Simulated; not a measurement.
# Cl4Hf: molecular dynamics

Purpose: to follow the molecule's vibrations and see whether its bonds hold. The start is relaxed first. Runs: 150 steps of 1 fs under a Nosé-Hoover thermostat at 200 K; 150 steps of 2 fs at constant energy, with velocities drawn for 400 K.

Method: RKS PBE/def2-SVP.

## 1. The system as given

Bond lengths: Hf1–Cl2 2.520 Å, Hf1–Cl3 2.520 Å, Hf1–Cl4 2.518 Å, Hf1–Cl5 2.518 Å. Angles: Cl2–Hf1–Cl3 109.5°, Cl2–Hf1–Cl4 109.5°, Cl2–Hf1–Cl5 109.5°, Cl3–Hf1–Cl4 109.5°, Cl3–Hf1–Cl5 109.5°, Cl4–Hf1–Cl5 109.5°.

Structure file:

```xyz
5

Hf    0.0000    0.0000    0.0000
Cl    0.0000    0.0000    2.5200
Cl    2.3764    0.0000   -0.8392
Cl   -1.1869    2.0563   -0.8392
Cl   -1.1869   -2.0563   -0.8392
```

## 2. Preparing the start

The input, input.yaml:

```yaml
crystal:
  periodic: [false, false, false]
  atoms:
    - { symbol: Hf, position_ang: [0.0, 0.0, 0.0] }
    - { symbol: Cl, position_ang: [0.0, 0.0, 2.52] }
    - { symbol: Cl, position_ang: [2.3764, 0.0, -0.8392] }
    - { symbol: Cl, position_ang: [-1.1869, 2.0563, -0.8392] }
    - { symbol: Cl, position_ang: [-1.1869, -2.0563, -0.8392] }
basis:
  gaussian: { orbitals: def2-SVP }
hamiltonian:
  xc: pbe
relax:
  f_tol: 0.02
  max_steps: 40
```

On the command line:

```sh
$ dft run input.yaml --threads 2 --pin off --max-ram 3072MiB --backend cpu --events-out ev --progress --plain --runs-dir out
```

Log (excerpt; [...] marks lines left out):

```text
Warning: RAYON_NUM_THREADS=2 ignored (pool sized by the plan → 2); use --threads N
[...]
Functional definition: PBE
[...]
1094 factors; their error is unknown
[...]
mean field -51369.71284244 eV, -1887.8021273178 hartree, gradient 9.4e-6 eV, S^2 0.000000; 0 other end points of the search recorded, 0 dependent functions left out
[...]
reference -51369.71291795 eV, -1887.8021300925 hartree; 40, 40 occupied and 64, 64 virtual orbitals, 1094 factors
relax step   1: F+E_penalty+E_count = -51369.71284244 eV  Δ(F+E_penalty+E_count) = +0.000e0 eV  max|allowed force component| = 2.257e0 eV/Å  Δτ_max = 0.0000 Å  (28 SCF iters, accepted)
[...]
relax step   3: F+E_penalty+E_count = -51370.62259973 eV  Δ(F+E_penalty+E_count) = -7.572e-3 eV  max|allowed force component| = 2.446e-2 eV/Å  Δτ_max = 0.0161 Å  (27 SCF iters, accepted)
[...]
relax step   4: F+E_penalty+E_count = -51370.62266515 eV  Δ(F+E_penalty+E_count) = -6.542e-5 eV  max|allowed force component| = 1.016e-3 eV/Å  Δτ_max = 0.0016 Å  (30 SCF iters, accepted)
1094 factors; their error is unknown
[...]
mean field -51370.62266515 eV, -1887.8355626855 hartree, gradient 7.0e-6 eV, S^2 0.000000; 1 other end points of the search recorded, 0 dependent functions left out
[...]
reference -51370.62273998 eV, -1887.8355654357 hartree; 40, 40 occupied and 64, 64 virtual orbitals, 1094 factors
Total energy: -51370.62273998 eV, -1887.8355654357 hartree
Atom 0 at     0.000526     0.000000     0.000482 Å, force     0.000087     0.000000     0.000043 eV/Å
Atom 1 at     0.000210     0.000000     2.339539 Å, force     0.000010     0.000000     0.001016 eV/Å
Atom 2 at     2.205910    -0.000000    -0.778929 Å, force     0.000932    -0.000000    -0.000323 eV/Å
Atom 3 at    -1.102023     1.909821    -0.779346 Å, force    -0.000514     0.000905    -0.000368 eV/Å
Atom 4 at    -1.102023    -1.909821    -0.779346 Å, force    -0.000514    -0.000905    -0.000368 eV/Å
Dipole moment:    -0.000002    -0.000000    -0.000002 e Å
```

Wall time 13 s (2 threads of Arm Neoverse V1, shared host); peak memory 0.21 GiB.

Step by step:

| step | energy from step 1 (eV) | largest force component (eV/Å) |
| --- | --- | --- |
| 1 | 0.0000 | 2.2570 |
| 2 | -0.9022 | 0.2610 |
| 3 | -0.9098 | 0.0245 |
| 4 | -0.9098 | 0.0010 |

Step 1 is the start.

After: Bond lengths: Hf1–Cl2 2.339 Å, Hf1–Cl3 2.339 Å, Hf1–Cl4 2.339 Å, Hf1–Cl5 2.339 Å. Angles: Cl2–Hf1–Cl3 109.5°, Cl2–Hf1–Cl4 109.5°, Cl2–Hf1–Cl5 109.5°, Cl3–Hf1–Cl4 109.5°, Cl3–Hf1–Cl5 109.5°, Cl4–Hf1–Cl5 109.5°.

## 3. Run 1

150 steps of 1 fs under a Nosé-Hoover thermostat at 200 K, from the relaxed start.

The input, input.yaml:

```yaml
crystal:
  periodic: [false, false, false]
  atoms:
    - { symbol: Hf, position_ang: [0.000526, 0.0, 0.000482] }
    - { symbol: Cl, position_ang: [0.00021, 0.0, 2.339539] }
    - { symbol: Cl, position_ang: [2.20591, 0.0, -0.778929] }
    - { symbol: Cl, position_ang: [-1.102023, 1.909821, -0.779346] }
    - { symbol: Cl, position_ang: [-1.102023, -1.909821, -0.779346] }
basis:
  gaussian: { orbitals: def2-SVP }
hamiltonian:
  xc: pbe
md:
  timestep: 1.0
  n_steps: 150
  ensemble: nvt_nose_hoover
  temperature: 200.0
  initial_velocities: maxwell_boltzmann
  seed: 677173
  nose_hoover: { tau: 50.0, chain_length: 1 }
```

On the command line:

```sh
$ dft run input.yaml --threads 2 --pin off --max-ram 3072MiB --backend cpu --events-out ev --progress --plain --runs-dir out
```

Log (excerpt; [...] marks lines left out):

```text
Warning: RAYON_NUM_THREADS=2 ignored (pool sized by the plan → 2); use --threads N
[...]
[... 1 set-up line as earlier in the session ...]
[...]
1094 factors; their error is unknown
[...]
mean field -51370.62266514 eV, -1887.8355626853 hartree, gradient 5.7e-5 eV, S^2 0.000000; 0 other end points of the search recorded, 0 dependent functions left out
[...]
reference -51370.62273998 eV, -1887.8355654354 hartree; 40, 40 occupied and 64, 64 virtual orbitals, 1094 factors
md step     0: t =     0.00 fs  T =   200.0 K  F+E_penalty+E_count = -51370.62266514 eV  E_kin = 0.077556 eV  conserved = -51370.54510914 eV  (25 SCF iters)
[...]
md step    19: t =    19.00 fs  T =   145.3 K  F+E_penalty+E_count = -51370.60087663 eV  E_kin = 0.056336 eV  conserved = -51370.54509029 eV  (30 SCF iters)
[...]
md step    38: t =    38.00 fs  T =   137.9 K  F+E_penalty+E_count = -51370.59390831 eV  E_kin = 0.053462 eV  conserved = -51370.54510071 eV  (30 SCF iters)
[...]
md step    57: t =    57.00 fs  T =    91.3 K  F+E_penalty+E_count = -51370.56751414 eV  E_kin = 0.035420 eV  conserved = -51370.54509408 eV  (30 SCF iters)
[...]
md step    74: t =    74.00 fs  T =    41.1 K  F+E_penalty+E_count = -51370.54208302 eV  E_kin = 0.015950 eV  conserved = -51370.54508385 eV  (30 SCF iters)
md step    75: t =    75.00 fs  T =    42.5 K  F+E_penalty+E_count = -51370.54225623 eV  E_kin = 0.016485 eV  conserved = -51370.54508540 eV  (30 SCF iters)
```

## 4. The output, continued: dynamics from the start

Output, continued (excerpt; [...] marks lines left out):

```text
md step    76: t =    76.00 fs  T =    44.3 K  F+E_penalty+E_count = -51370.54256194 eV  E_kin = 0.017177 eV  conserved = -51370.54508708 eV  (30 SCF iters)
[...]
md step    94: t =    94.00 fs  T =    69.5 K  F+E_penalty+E_count = -51370.53954613 eV  E_kin = 0.026953 eV  conserved = -51370.54509553 eV  (30 SCF iters)
[...]
md step   112: t =   112.00 fs  T =    13.4 K  F+E_penalty+E_count = -51370.50769181 eV  E_kin = 0.005201 eV  conserved = -51370.54505868 eV  (30 SCF iters)
[...]
md step   130: t =   130.00 fs  T =   204.9 K  F+E_penalty+E_count = -51370.55425331 eV  E_kin = 0.079466 eV  conserved = -51370.54509213 eV  (30 SCF iters)
[...]
md step   148: t =   148.00 fs  T =   489.2 K  F+E_penalty+E_count = -51370.53827019 eV  E_kin = 0.189683 eV  conserved = -51370.54502981 eV  (30 SCF iters)
[...]
md step   149: t =   149.00 fs  T =   495.6 K  F+E_penalty+E_count = -51370.53302161 eV  E_kin = 0.192203 eV  conserved = -51370.54501842 eV  (30 SCF iters)
[...]
md step   150: t =   150.00 fs  T =   502.3 K  F+E_penalty+E_count = -51370.52795486 eV  E_kin = 0.194778 eV  conserved = -51370.54500705 eV  (44 SCF iters)
Total energy: -51370.52802941 eV, -1887.8320848861 hartree
Atom 0 at    -0.003083     0.003182     0.010455 Å, force     0.535259    -0.091003    -1.388832 eV/Å
Atom 1 at     0.044272    -0.084635     2.263958 Å, force    -0.037093     0.050604     1.587705 eV/Å
Atom 2 at     2.228146     0.074579    -0.733043 Å, force    -0.122092    -0.085344     0.004795 eV/Å
Atom 3 at    -1.080535     1.856525    -0.856857 Å, force    -0.266020     0.458875    -0.058422 eV/Å
Atom 4 at    -1.171638    -1.862492    -0.722353 Å, force    -0.110054    -0.333131    -0.145246 eV/Å
Dipole moment:    -0.036229     0.007485     0.083869 e Å
```

Wall time 6.4 min (2 threads of Arm Neoverse V1, shared host); peak memory 0.2 GiB.

## 5. Frames and traces

The trajectory, every 11 steps (energies from step 0):

```csv
time (fs),T (K),potential energy change (meV/atom),conserved energy change (meV/atom)
0.0,200,0.0,0.00
11.0,175,2.0,0.00
22.0,138,5.0,0.00
33.0,133,5.8,0.00
44.0,138,6.2,0.00
55.0,102,10.0,0.00
66.0,49,15.0,0.01
77.0,46,15.9,0.00
88.0,72,15.4,0.00
99.0,55,18.6,0.01
110.0,15,22.8,0.01
121.0,59,20.4,0.01
132.0,247,12.3,0.00
143.0,447,12.2,0.01
150.0,502,18.9,0.02
```

time (fs), T (K) and a bar:
```
      0.0        200 ###########
      7.0        189 ###########
     13.0        167 #########
     20.0        142 ########
     26.0        132 #######
     33.0        133 #######
     39.0        139 ########
     46.0        135 #######
     52.0        116 ######
     59.0         80 ####
     65.0         52 ##
     72.0         40 ##
     78.0         49 ##
     85.0         67 ###
     91.0         73 ####
     98.0         58 ###
    104.0         34 #
    111.0         14 
    117.0         26 #
    124.0         97 #####
    130.0        205 ############
    137.0        352 #####################
    143.0        447 ###########################
    150.0        502 ##############################
```

## 6. Positions and forces

Extended XYZ, with forces in eV/Å:

```xyz
5
time_fs=19.0 T=145 dE=0.0218
Hf    0.006    0.003   -0.007   -0.232    0.026    0.471
Cl    0.021   -0.051    2.370   -0.022    0.067   -0.582
Cl    2.225    0.035   -0.749   -0.046   -0.040   -0.035
Cl   -1.117    1.903   -0.829    0.141   -0.193    0.129
Cl   -1.155   -1.900   -0.751    0.159    0.141    0.017
5
time_fs=38.0 T=138 dE=0.0288
Hf    0.008    0.005   -0.007   -0.130   -0.021    0.263
Cl    0.041   -0.096    2.350   -0.047    0.119   -0.322
Cl    2.239    0.066   -0.722   -0.089   -0.074   -0.052
Cl   -1.120    1.879   -0.867    0.097   -0.085    0.145
Cl   -1.195   -1.877   -0.721    0.169    0.061   -0.033
5
time_fs=56.0 T=97 dE=0.0526
Hf    0.007    0.008   -0.003    0.127   -0.070   -0.359
Cl    0.057   -0.131    2.304   -0.059    0.126    0.485
Cl    2.246    0.091   -0.700   -0.068   -0.098   -0.076
Cl   -1.115    1.848   -0.893   -0.066    0.206    0.073
Cl   -1.220   -1.850   -0.694    0.066   -0.164   -0.124
5
time_fs=75.0 T=43 dE=0.0804
Hf    0.009    0.010   -0.004    0.127   -0.087   -0.397
Cl    0.069   -0.159    2.293   -0.067    0.144    0.641
Cl    2.248    0.111   -0.681    0.020   -0.114   -0.124
Cl   -1.114    1.831   -0.915   -0.120    0.315    0.053
Cl   -1.243   -1.833   -0.674    0.039   -0.259   -0.173
5
time_fs=94.0 T=70 dE=0.0831
Hf    0.013    0.010   -0.012   -0.225   -0.072    0.398
Cl    0.076   -0.177    2.340   -0.084    0.217   -0.302
Cl    2.252    0.123   -0.672    0.042   -0.123   -0.155
Cl   -1.124    1.841   -0.936    0.065    0.034    0.181
Cl   -1.264   -1.838   -0.668    0.201   -0.056   -0.122
5
time_fs=112.0 T=13 dE=0.1150
Hf    0.014    0.009   -0.016   -0.383   -0.022    0.725
Cl    0.078   -0.179    2.377   -0.090    0.247   -0.863
Cl    2.260    0.124   -0.676   -0.106   -0.132   -0.113
Cl   -1.132    1.860   -0.944    0.237   -0.249    0.304
Cl   -1.272   -1.852   -0.673    0.343    0.156   -0.052
5
time_fs=131.0 T=226 dE=0.0648
Hf    0.008    0.007   -0.006   -0.017    0.021    0.099
Cl    0.069   -0.151    2.343   -0.079    0.180   -0.262
Cl    2.260    0.112   -0.696   -0.279   -0.128   -0.026
Cl   -1.118    1.864   -0.922    0.137   -0.138    0.243
Cl   -1.244   -1.858   -0.689    0.237    0.066   -0.054
5
time_fs=150.0 T=502 dE=0.0947
Hf   -0.003    0.003    0.011    0.535   -0.091   -1.389
Cl    0.044   -0.085    2.264   -0.037    0.051    1.588
Cl    2.228    0.075   -0.733   -0.122   -0.085    0.005
Cl   -1.081    1.857   -0.857   -0.266    0.459   -0.058
Cl   -1.172   -1.863   -0.722   -0.110   -0.333   -0.145
```

Reading of run 1. Against a set 200 K the second half averages 148 K, going from 43 to 502 K over that half. In 150 fs the run doesn't reach equilibrium. The conserved energy strays from its start by at most 0.02 meV/atom, 0.2 % of the mean kinetic energy, which is good for a step of 1 fs. The bonds all hold.

[end of part 1 of 2]
